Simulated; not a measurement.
# InAs (Cmcm): the structure under pressure, part 3 of 4

Aim: for InAs (Cmcm), follow the structure under pressure.

DFT PBEsol, scalar-relativistic, plane waves, PAW. Earlier steps stand in the parts before.

## (4) Cell and atoms relaxed at 8 GPa

It takes the final geometry of step 3.

The input, input.yaml:

```yaml
crystal:
  lattice:
    - [2.6898547954, -2.7629736144, 0.0]
    - [2.6898547954, 2.7629736144, 0.0]
    - [0.0, 0.0, 5.2156428041]
  atoms:
    - { symbol: In, position: [0.3184712858, 0.6815287142, 0.25] }
    - { symbol: In, position: [0.6815287142, 0.3184712858, 0.75] }
    - { symbol: As, position: [0.8133431773, 0.1866568227, 0.25] }
    - { symbol: As, position: [0.1866568227, 0.8133431773, 0.75] }
scf:
  occupations: { method: gaussian, width: 0.1 }
output:
  forces: true
  stress: true
  eigenvalues: true
hamiltonian:
  xc: pbesol
basis:
  ecutwfc: 500
kpoints:
  mp_grid: { grid: [14, 14, 12] }
relax:
  f_tol: 0.005
  max_steps: 60
  cell: { stress_tol: 0.05, p_target: 8 }
```

Run with:

```
$ dft run input.yaml --threads 2 --pin off --max-ram 6144MiB --backend cpu --events-out ev --progress --plain --runs-dir out
```

The log of the run:

```text
Warning: RAYON_NUM_THREADS=2 ignored (pool sized by the plan → 2); use --threads N
Engine: dft, aarch64-unknown-linux-gnu
Pseudopotentials: kind: paw
Pseudopotential: In, paw, valence charge 13, recommended cutoff 420 eV (normal), In.paw
Pseudopotential: As, paw, valence charge 15, recommended cutoff 420 eV (normal), As.paw
Functional definition: PBEsol
  exchange = pbesol_x
  correlation = pbesol_c
Crystal: 4 atoms, lattice volume = 77.525 Å³
Basis set: ecut = 500 eV, 1965 PW (Γ), exchange–correlation on 60×60×80 points (8 copies of the dense FFT grid, shifted against one another)
Bands: 34, of which v1, the nominal top of the filled ones, is band 28 counted from 1 (27 counted from 0)
Symmetry: 8 space group operations
Space group: Cmcm (ITA 63), of the structure as read, at distance tolerance 4.3e-5 Å
k-points: 399 of 2352
Non-local potential: In, projectors of the file, l = 0: 2, l = 1: 2, l = 2: 2, l = 3: 2
Non-local potential: As, projectors of the file, l = 0: 2, l = 1: 2, l = 2: 3, l = 3: 1
PAW form: soft (Blöchl's): semilocal exchange-correlation on the pseudo side does not see the compensation charge
PAW frozen core: In, regenerated for the run's functional, and the local potential with it (the file was generated under x = pbe(κ = 0.804, μ = 0.2195149727645171), c = pbe(β = 0.06672455060314922))
PAW frozen core: As, regenerated for the run's functional, and the local potential with it (the file was generated under x = pbe(κ = 0.804, μ = 0.2195149727645171), c = pbe(β = 0.06672455060314922))
PAW one-centre angular grid: In, 590 points (default); XC on 64 Gauss nodes
PAW one-centre angular grid: As, 590 points (default); XC on 64 Gauss nodes
Initial density: superposition of atomic densities (neutral atoms: chi_scale 0, normalization atom), corrected by the library's trained network
Initial wavefunctions: pseudopotential atomic-orbital guess
Functional: x = pbesol(κ = 0.804, μ = 0.12345679012345678), c = pbesol(β = 0.046)
SCF iter   1: F=—  HF=-20676.596299 eV  |F-HF|=—  |Δ(HF+E_count)|=         —  Δρ=4.72e-3  dr2=1.56e-2  ethr=1.77e-3  ⟨swp⟩=6.5  Hψ=58142  notcnv=0  defer=4
preconditioner: auto → Kerker (q_TF=auto, 2.584 Å⁻¹)  [metal: Δε(μ)=0.006 eV  Ē_g=14.540 eV  σ=0.100 eV  W_gap=0.04  n_scr=24 (ndim 8)  ℏωp=25.3 eV  f_vac=0.000  D(μ)=1.60/eV (n_scr^D=6)]
SCF iter   2: F=—  HF=-20676.590478 eV  |F-HF|=—  |Δ(HF+E_count)|=   5.82e-3  Δρ=2.56e-3  dr2=5.19e-3  ethr=2.78e-5  ⟨swp⟩=2.0  Hψ=27812  notcnv=0  defer=6
SCF iter   3: F=—  HF=-20676.588939 eV  |F-HF|=—  |Δ(HF+E_count)|=   1.54e-3  Δρ=5.92e-4  dr2=3.70e-4  ethr=9.27e-6  ⟨swp⟩=2.0  Hψ=20082  notcnv=0  defer=6
SCF iter   4: F=—  HF=-20676.588888 eV  |F-HF|=—  |Δ(HF+E_count)|=   5.02e-5  Δρ=1.86e-4  dr2=3.14e-5  ethr=6.61e-7  ⟨swp⟩=2.0  Hψ=16094  notcnv=0  defer=6
SCF iter   5: F=—  HF=-20676.588886 eV  |F-HF|=—  |Δ(HF+E_count)|=   2.76e-6  Δρ=6.80e-5  dr2=4.16e-6  ethr=5.61e-8  ⟨swp⟩=2.0  Hψ=17373  notcnv=0  defer=6
SCF iter   6: F=—  HF=-20676.588885 eV  |F-HF|=—  |Δ(HF+E_count)|=   1.52e-7  Δρ=2.34e-5  dr2=4.45e-7  ethr=7.42e-9  ⟨swp⟩=2.0  Hψ=24254  notcnv=0  defer=6
SCF iter   7: F=-20676.588885 eV  HF=-20676.588885 eV  |F-HF|=3.49e-8  |Δ(HF+E_count)|=   5.44e-7  Δρ=7.65e-6  dr2=5.83e-8  ethr=1.79e-10  ⟨swp⟩=8.8  Hψ=67146  notcnv=0
SCF 1 converged in 7 iterations: F = -20676.588885 eV  dr2 = 5.83e-8
relax step   1: F+E_penalty+E_count = -20676.58888492 eV  Δ(F+E_penalty+E_count) = +0.000e0 eV  max|allowed force component| = 2.337e-3 eV/Å  Δτ_max = 0.0000 Å  P = +13.993 GPa  Ω = 77.525 Å³  (7 SCF iters, dr2 threshold 1.00e-7 eV, accepted)
Crystal: 4 atoms, lattice volume = 87.528 Å³
Basis set: ecut = 500 eV, 2243 PW (Γ), exchange–correlation on 60×60×80 points (8 copies of the dense FFT grid, shifted against one another)
Initial density: handed on by an earlier stage of this run
Initial wavefunctions: those handed on with the density
iter 1 solved again at ethr=6.05e-5 eV; its pass at ethr=3.10e-3 eV (dr2=3.39e-2 eV) is discarded
SCF iter   1: F=—  HF=-20677.057390 eV  |F-HF|=—  |Δ(HF+E_count)|=         —  Δρ=7.38e-3  dr2=3.42e-2  ethr=6.05e-5  ⟨swp⟩=1.1  Hψ=77371  notcnv=0
preconditioner: auto → Kerker (q_TF=auto, 2.533 Å⁻¹)  [metal: Δε(μ)=0.011 eV  Ē_g=14.063 eV  σ=0.100 eV  W_gap=0.06  n_scr=24 (ndim 8)  ℏωp=23.8 eV  f_vac=0.000  D(μ)=2.05/eV (n_scr^D=14)]
SCF iter   2: F=—  HF=-20677.050246 eV  |F-HF|=—  |Δ(HF+E_count)|=   7.14e-3  Δρ=4.10e-3  dr2=1.09e-2  ethr=6.05e-5  ⟨swp⟩=1.0  Hψ=13673  notcnv=0
SCF iter   3: F=—  HF=-20677.048196 eV  |F-HF|=—  |Δ(HF+E_count)|=   2.05e-3  Δρ=6.53e-4  dr2=3.85e-4  ethr=1.95e-5  ⟨swp⟩=3.0  Hψ=25504  notcnv=0
SCF iter   4: F=—  HF=-20677.048201 eV  |F-HF|=—  |Δ(HF+E_count)|=   4.45e-6  Δρ=2.53e-4  dr2=5.34e-5  ethr=6.87e-7  ⟨swp⟩=2.0  Hψ=24776  notcnv=0
SCF iter   5: F=—  HF=-20677.048186 eV  |F-HF|=—  |Δ(HF+E_count)|=   1.48e-5  Δρ=7.99e-5  dr2=6.83e-6  ethr=9.54e-8  ⟨swp⟩=2.0  Hψ=24698  notcnv=0
SCF iter   6: F=—  HF=-20677.048187 eV  |F-HF|=—  |Δ(HF+E_count)|=   1.36e-6  Δρ=2.73e-5  dr2=8.22e-7  ethr=1.22e-8  ⟨swp⟩=2.0  Hψ=24777  notcnv=0
SCF iter   7: F=-20677.048187 eV  HF=-20677.048187 eV  |F-HF|=4.80e-10  |Δ(HF+E_count)|=   1.50e-7  Δρ=6.67e-6  dr2=4.39e-8  ethr=7.14e-10  ⟨swp⟩=5.1  Hψ=56635  notcnv=0
SCF 2 converged in 7 iterations: F = -20677.048187 eV  dr2 = 4.39e-8
relax step   2: F+E_penalty+E_count = -20677.04818737 eV  Δ(F+E_penalty+E_count) = -4.593e-1 eV  max|allowed force component| = 4.295e-2 eV/Å  Δτ_max = 0.0929 Å  P = +1.822 GPa  Ω = 87.528 Å³  energy of the carried Pulay correction = -7.604e-4 eV  (7 SCF iters, dr2 threshold 4.00e-7 eV, rejected (line search))
Crystal: 4 atoms, lattice volume = 82.084 Å³
Basis set: ecut = 500 eV, 2065 PW (Γ), exchange–correlation on 60×60×80 points (8 copies of the dense FFT grid, shifted against one another)
iter 1 solved again at ethr=1.28e-5 eV; its pass at ethr=3.10e-3 eV (dr2=7.16e-3 eV) is discarded
SCF iter   1: F=—  HF=-20676.894297 eV  |F-HF|=—  |Δ(HF+E_count)|=         —  Δρ=3.54e-3  dr2=7.19e-3  ethr=1.28e-5  ⟨swp⟩=2.0  Hψ=70137  notcnv=0
preconditioner: auto → Kerker (q_TF=auto, 2.560 Å⁻¹)  [metal: Δε(μ)=0.002 eV  Ē_g=14.301 eV  σ=0.100 eV  W_gap=0.01  n_scr=24 (ndim 8)  ℏωp=24.6 eV  f_vac=0.000  D(μ)=1.79/eV (n_scr^D=6)]
SCF iter   2: F=—  HF=-20676.892795 eV  |F-HF|=—  |Δ(HF+E_count)|=   1.50e-3  Δρ=2.00e-3  dr2=2.39e-3  ethr=1.28e-5  ⟨swp⟩=1.0  Hψ=13566  notcnv=0
SCF iter   3: F=—  HF=-20676.892296 eV  |F-HF|=—  |Δ(HF+E_count)|=   4.99e-4  Δρ=3.09e-4  dr2=7.92e-5  ethr=4.26e-6  ⟨swp⟩=2.3  Hψ=24288  notcnv=0
SCF iter   4: F=—  HF=-20676.892277 eV  |F-HF|=—  |Δ(HF+E_count)|=   1.86e-5  Δρ=1.48e-4  dr2=1.57e-5  ethr=1.41e-7  ⟨swp⟩=2.0  Hψ=24782  notcnv=0
SCF iter   5: F=—  HF=-20676.892277 eV  |F-HF|=—  |Δ(HF+E_count)|=   1.02e-7  Δρ=4.97e-5  dr2=2.29e-6  ethr=2.80e-8  ⟨swp⟩=2.0  Hψ=17994  notcnv=0
SCF iter   6: F=—  HF=-20676.892278 eV  |F-HF|=—  |Δ(HF+E_count)|=   1.90e-7  Δρ=1.38e-5  dr2=1.93e-7  ethr=4.08e-9  ⟨swp⟩=2.0  Hψ=20046  notcnv=0
SCF iter   7: F=—  HF=-20676.892278 eV  |F-HF|=—  |Δ(HF+E_count)|=   3.29e-8  Δρ=3.55e-6  dr2=1.25e-8  ethr=3.45e-10  ⟨swp⟩=2.7  Hψ=20857  notcnv=0
SCF iter   8: F=—  HF=-20676.892278 eV  |F-HF|=—  |Δ(HF+E_count)|=  1.71e-10  Δρ=6.13e-7  dr2=2.44e-10  ethr=2.24e-11  ⟨swp⟩=3.0  Hψ=22292  notcnv=0
SCF iter   9: F=-20676.892278 eV  HF=-20676.892278 eV  |F-HF|=3.64e-12  |Δ(HF+E_count)|=  2.91e-11  Δρ=9.89e-8  dr2=7.20e-12  ethr=1.00e-12  ⟨swp⟩=5.0  Hψ=48365  notcnv=0
SCF 3 converged in 9 iterations: F = -20676.892278 eV  dr2 = 7.20e-12
relax step   3: F+E_penalty+E_count = -20676.89227758 eV  Δ(F+E_penalty+E_count) = -3.034e-1 eV  max|allowed force component| = 3.000e-2 eV/Å  Δτ_max = 0.0476 Å  P = +7.500 GPa  Ω = 82.084 Å³  energy of the carried Pulay correction = -3.589e-4 eV  (9 SCF iters, accepted)
[... from here on, the SCF cycles and remarks between the steps are left out ...]
relax step   4: F+E_penalty+E_count = -20676.89259522 eV  Δ(F+E_penalty+E_count) = -3.176e-4 eV  max|allowed force component| = 2.528e-2 eV/Å  Δτ_max = 0.0336 Å  P = +7.769 GPa  Ω = 81.996 Å³  energy of the carried Pulay correction = -3.540e-4 eV  (6 SCF iters, dr2 threshold 4.00e-7 eV, accepted)
relax step   5: F+E_penalty+E_count = -20676.91208745 eV  Δ(F+E_penalty+E_count) = -1.949e-2 eV  max|allowed force component| = 7.214e-2 eV/Å  Δτ_max = 0.1499 Å  P = +8.152 GPa  Ω = 82.175 Å³  energy of the carried Pulay correction = -3.745e-4 eV  (7 SCF iters, dr2 threshold 4.00e-7 eV, accepted)
relax step   6: F+E_penalty+E_count = -20676.93105856 eV  Δ(F+E_penalty+E_count) = -1.897e-2 eV  max|allowed force component| = 1.041e-2 eV/Å  Δτ_max = 0.0814 Å  P = +7.996 GPa  Ω = 82.438 Å³  energy of the carried Pulay correction = -3.937e-4 eV  (6 SCF iters, dr2 threshold 4.00e-7 eV, accepted)
relax step   7: F+E_penalty+E_count = -20676.94174833 eV  Δ(F+E_penalty+E_count) = -1.069e-2 eV  max|allowed force component| = 5.197e-2 eV/Å  Δτ_max = 0.1845 Å  P = +7.355 GPa  Ω = 82.949 Å³  energy of the carried Pulay correction = -4.362e-4 eV  (7 SCF iters, dr2 threshold 3.02e-7 eV, rejected (line search))
relax step   8: F+E_penalty+E_count = -20676.93412841 eV  Δ(F+E_penalty+E_count) = -3.070e-3 eV  max|allowed force component| = 4.723e-3 eV/Å  Δτ_max = 0.0413 Å  P = +7.997 GPa  Ω = 82.475 Å³  energy of the carried Pulay correction = -3.971e-4 eV  (10 SCF iters, accepted)
relax step   9: F+E_penalty+E_count = -20676.93665897 eV  Δ(F+E_penalty+E_count) = -2.531e-3 eV  max|allowed force component| = 4.277e-3 eV/Å  Δτ_max = 0.0295 Å  P = +7.949 GPa  Ω = 82.522 Å³  energy of the carried Pulay correction = -4.010e-4 eV  (9 SCF iters, accepted)
relax step  10: F+E_penalty+E_count = -20676.93166264 eV  Δ(F+E_penalty+E_count) = +4.996e-3 eV  max|allowed force component| = 4.869e-4 eV/Å  Δτ_max = 0.0032 Å  P = +8.081 GPa  Ω = 82.421 Å³  energy of the carried Pulay correction = -3.931e-4 eV  (4 SCF iters, dr2 threshold 9.30e-8 eV, accepted)
relax step  11: F+E_penalty+E_count = -20676.93476012 eV  Δ(F+E_penalty+E_count) = -3.097e-3 eV  max|allowed force component| = 1.309e-4 eV/Å  Δτ_max = 0.0016 Å  P = +8.000 GPa  Ω = 82.483 Å³  energy of the carried Pulay correction = -3.978e-4 eV  (4 SCF iters, dr2 threshold 3.71e-8 eV, accepted)
Initial wavefunctions: pseudopotential atomic-orbital guess (no wavefunctions were taken with the density)
iter 1 solved again at ethr=1.43e-7 eV; its pass at ethr=3.10e-3 eV (dr2=8.01e-5 eV) is discarded
SCF iter   1: F=—  HF=-20676.935294 eV  |F-HF|=—  |Δ(HF+E_count)|=         —  Δρ=6.14e-5  dr2=2.95e-7  ethr=1.43e-7  ⟨swp⟩=2.4  Hψ=85641  notcnv=0
SCF iter   2: F=—  HF=-20676.935300 eV  |F-HF|=—  |Δ(HF+E_count)|=   6.28e-6  Δρ=3.24e-5  dr2=9.97e-8  ethr=5.27e-10  ⟨swp⟩=2.0  Hψ=24738  notcnv=0
SCF iter   3: F=—  HF=-20676.935301 eV  |F-HF|=—  |Δ(HF+E_count)|=   7.43e-7  Δρ=5.85e-6  dr2=6.92e-9  ethr=1.78e-10  ⟨swp⟩=2.4  Hψ=18968  notcnv=0
SCF iter   4: F=—  HF=-20676.935301 eV  |F-HF|=—  |Δ(HF+E_count)|=   1.23e-8  Δρ=9.83e-7  dr2=5.04e-10  ethr=1.24e-11  ⟨swp⟩=2.0  Hψ=24693  notcnv=0
SCF iter   5: F=—  HF=-20676.935301 eV  |F-HF|=—  |Δ(HF+E_count)|=  1.78e-10  Δρ=4.96e-7  dr2=1.17e-10  ethr=1.00e-12  ⟨swp⟩=2.1  Hψ=21829  notcnv=0
SCF iter   6: F=-20676.935301 eV  HF=-20676.935301 eV  |F-HF|=1.09e-11  |Δ(HF+E_count)|=  1.38e-10  Δρ=7.06e-8  dr2=4.67e-12  ethr=1.00e-12  ⟨swp⟩=4.4  Hψ=44286  notcnv=0
SCF 12 converged in 6 iterations: F = -20676.935301 eV  dr2 = 4.67e-12
relax step  12: F+E_penalty+E_count = -20676.93530065 eV  Δ(F+E_penalty+E_count) = -5.405e-4 eV  max|allowed force component| = 1.644e-4 eV/Å  Δτ_max = 0.0000 Å  P = +8.005 GPa  Ω = 82.483 Å³  stress off target by 9.86e-3 GPa  SCF on the basis re-selected at this cell (its energy is not comparable with the rows above)  (6 SCF iters)
basis re-selected at this cell: Δ(F+E_penalty+E_count) = -5.405e-4 eV, ΔP = +0.005 GPa vs the last step (what re-selecting the basis moved, of the pressure what is left beyond the Pulay correction that the steps carried, after the strain that the cell walked since its last selection, with what the two solves' SCF thresholds leave and, on support functions, any second-order correction that the steps lacked; it is no measure of the basis error at this ecutwfc). This SCF's stress stands 9.86e-3 GPa from its target on what of the cell is left free (relax.cell.stress_tol is 5.00e-2 GPa) and its largest allowed force component is 1.64e-4 eV/Å (relax.f_tol is 5.00e-3 eV/Å): within both
SCF converged after 6 iterations
Free energy (F): -20676.935301 eV
Harris-Foulkes:  -20676.935301 eV  (|F-HF|=1.09e-11)
Internal energy: -20676.924976 eV  (E = F + TS)
E sigma→0 (E₀):  -20676.930139 eV
Entropy (-TS):   -0.010324 eV (-2.581 meV/atom)
Fermi energy:    11.954267 eV
--- Per-component energies (eV) ---
  E_band       = -406.464258
  E_kinetic    = 699.524225
  E_local      = -5156.910017  (includes V_loc(G=0)·N_el)
  E_nonlocal   = -599.681853
  E_hartree    = 2578.322805
  E_xc         = -588.101946
  E_vxc        = -363.234136  (∫ρ·V_xc dr)
  E_paw        = -11753.742297  (= ΣΔE_a)
  E_vpaw       = -142.808120  (= ΣTr[D̂ρ^β])
  E_aug_tail   = 0.000005  (compensation charges beyond the density's cutoff)
  E_ewald      = -5858.740560
  E_core_change = 2.404662  (= ΣΔE_core)
  E_smearing   = -0.010324  (= −TS)
  E_closure    = -0.000000  (closes the sum)
  Σ components = -20676.935301   (vs F -20676.935301, Δ=0.00e0)
--- Forces (eV/Å), atoms counted from 1 ---
  atom   1  In     0.00000000     0.00016436     0.00000000
  atom   2  In    -0.00000000    -0.00016436    -0.00000000
  atom   3  As     0.00000000     0.00009340     0.00000000
  atom   4  As    -0.00000000    -0.00009340    -0.00000000
  max |Σ_I F_I| component: 2.71e-20 eV/Å
--- Stress (GPa, compression-positive) ---
        8.002387       0.000000       0.000000
        0.000000       8.001777       0.000000
        0.000000       0.000000       8.009856
  P = ⅓ Tr σ = 8.0047 GPa (80.047 kbar)
--- Band table (eV; the first three rows and the last of 399) ---
  k-point 0: bands = ["-23.2747", "-23.2739", "-23.2717", "-23.2705", "-23.2627", "-23.2627", "-23.2620", "-23.2611", "-23.2599", "-23.2599", "-2.9626", "-2.5316", "-2.4961", "-2.4944", "-2.4681", "-2.4681", "-2.4670", "-2.4413", "-2.3393", "-2.3393", "-1.2203", "2.2782", "6.3203", "9.1220", "9.2403", "9.2403", "11.6755", "11.6818", "11.6819", "12.3314", "15.5431", "19.2745", "19.2745", "19.2786"]
  k-point 1: bands = ["-23.2746", "-23.2739", "-23.2717", "-23.2705", "-23.2626", "-23.2626", "-23.2619", "-23.2611", "-23.2599", "-23.2599", "-2.9533", "-2.5305", "-2.5001", "-2.4935", "-2.4681", "-2.4662", "-2.4662", "-2.4422", "-2.3418", "-2.3418", "-1.1898", "2.1415", "6.4565", "9.2179", "9.2735", "9.2735", "11.1567", "11.6266", "11.6267", "12.9221", "15.5717", "18.9658", "19.2287", "19.2287"]
  k-point 2: bands = ["-23.2745", "-23.2739", "-23.2716", "-23.2705", "-23.2625", "-23.2625", "-23.2619", "-23.2611", "-23.2600", "-23.2600", "-2.9261", "-2.5273", "-2.5138", "-2.4909", "-2.4713", "-2.4607", "-2.4606", "-2.4449", "-2.3492", "-2.3492", "-1.0965", "1.7912", "6.7930", "9.3718", "9.3719", "9.5183", "10.4811", "11.4692", "11.4693", "13.8006", "15.6577", "18.3220", "18.4247", "19.1895"]
  k-point 398: bands = ["-23.2726", "-23.2726", "-23.2720", "-23.2720", "-23.2617", "-23.2617", "-23.2617", "-23.2617", "-23.2582", "-23.2582", "-2.8397", "-2.8397", "-2.5167", "-2.5167", "-2.4443", "-2.4443", "-2.4443", "-2.4443", "-2.3385", "-2.3385", "2.2694", "2.2694", "6.7338", "6.7338", "7.5052", "7.5052", "7.5052", "7.5052", "14.7002", "14.7002", "16.4189", "16.4189", "18.9529", "18.9529"]
--- Relaxed structure (11 steps of the walk, 9 accepted, 1 SCFs on fresh bases) ---
  F+E_penalty+E_count = -20676.93530065 eV   max|allowed force component| = 1.644e-4 eV/Å   (the final SCF, on the basis selected at the relaxed cell)
  cell:  # Å, volume = 82.4828 Å³
    - [2.74248210706278, -2.74249276460985, -6.734789716520916e-18]
    - [2.74248210706278, 2.74249276460985, 6.734789716520924e-18]
    - [7.538480827887759e-33, 1.2713207733518996e-17, 5.4833251280009625]
  atoms:
    - { symbol: In, position: [0.2502233774217188, 0.7497766225782811, 0.25] }
    - { symbol: In, position: [0.7497766225782811, 0.2502233774217188, 0.7500000000000001] }
    - { symbol: As, position: [0.7502066960304936, 0.2497933039695066, 0.25] }
    - { symbol: As, position: [0.2497933039695066, 0.7502066960304936, 0.7500000000000001] }
```

It took 8.9 min on 2 threads of Arm Neoverse V1, shared host; peak memory 1.2 GiB.

The steps of the relaxation:

| step | E - E(step 1) (eV/cell) | largest force component (eV/Å) | pressure (GPa) | volume (Å³) |
| --- | --- | --- | --- | --- |
| 1 | 0.0000 | 0.0023 | 13.99 | 77.53 |
| 2 | -0.4593 | 0.0430 | 1.82 | 87.53 |
| 3 | -0.3034 | 0.0300 | 7.50 | 82.08 |
| 4 | -0.3037 | 0.0253 | 7.77 | 82.00 |
| 5 | -0.3232 | 0.0721 | 8.15 | 82.17 |
| 6 | -0.3422 | 0.0104 | 8.00 | 82.44 |
| 7 | -0.3529 | 0.0520 | 7.36 | 82.95 |
| 8 | -0.3452 | 0.0047 | 8.00 | 82.48 |
| 9 | -0.3478 | 0.0043 | 7.95 | 82.52 |
| 10 | -0.3428 | 0.0005 | 8.08 | 82.42 |
| 11 | -0.3459 | 0.0001 | 8.00 | 82.48 |
| 12 | -0.3464 | 0.0002 | 8.00 | 82.48 |

Step 1 is the start. Step 12 repeats the geometry before it on a plane-wave basis chosen anew for that cell, so its energy need not be comparable with the rows above. Steps 2, 7 were tried and not accepted.

Lengths and angles in the start's conventional setting:

«Before» is this run's own start.

|  | before | after | change |
| --- | --- | --- | --- |
| a (Å) | 5.380 | 5.485 | +2.0 % |
| b (Å) | 5.526 | 5.485 | -0.7 % |
| c (Å) | 5.216 | 5.483 | +5.1 % |
| volume (Å³/atom) | 19.38 | 20.62 | +6.4 % |
| shortest distance (Å) | 2.690 | 2.742 | +1.9 % |
| space group (0.01 Å) | Cmcm | Fm-3m | changed |

Forces and stress were held to the start's 8 operations: a distortion of lower symmetry was not tested.

(Continued in part 4 of 4.)
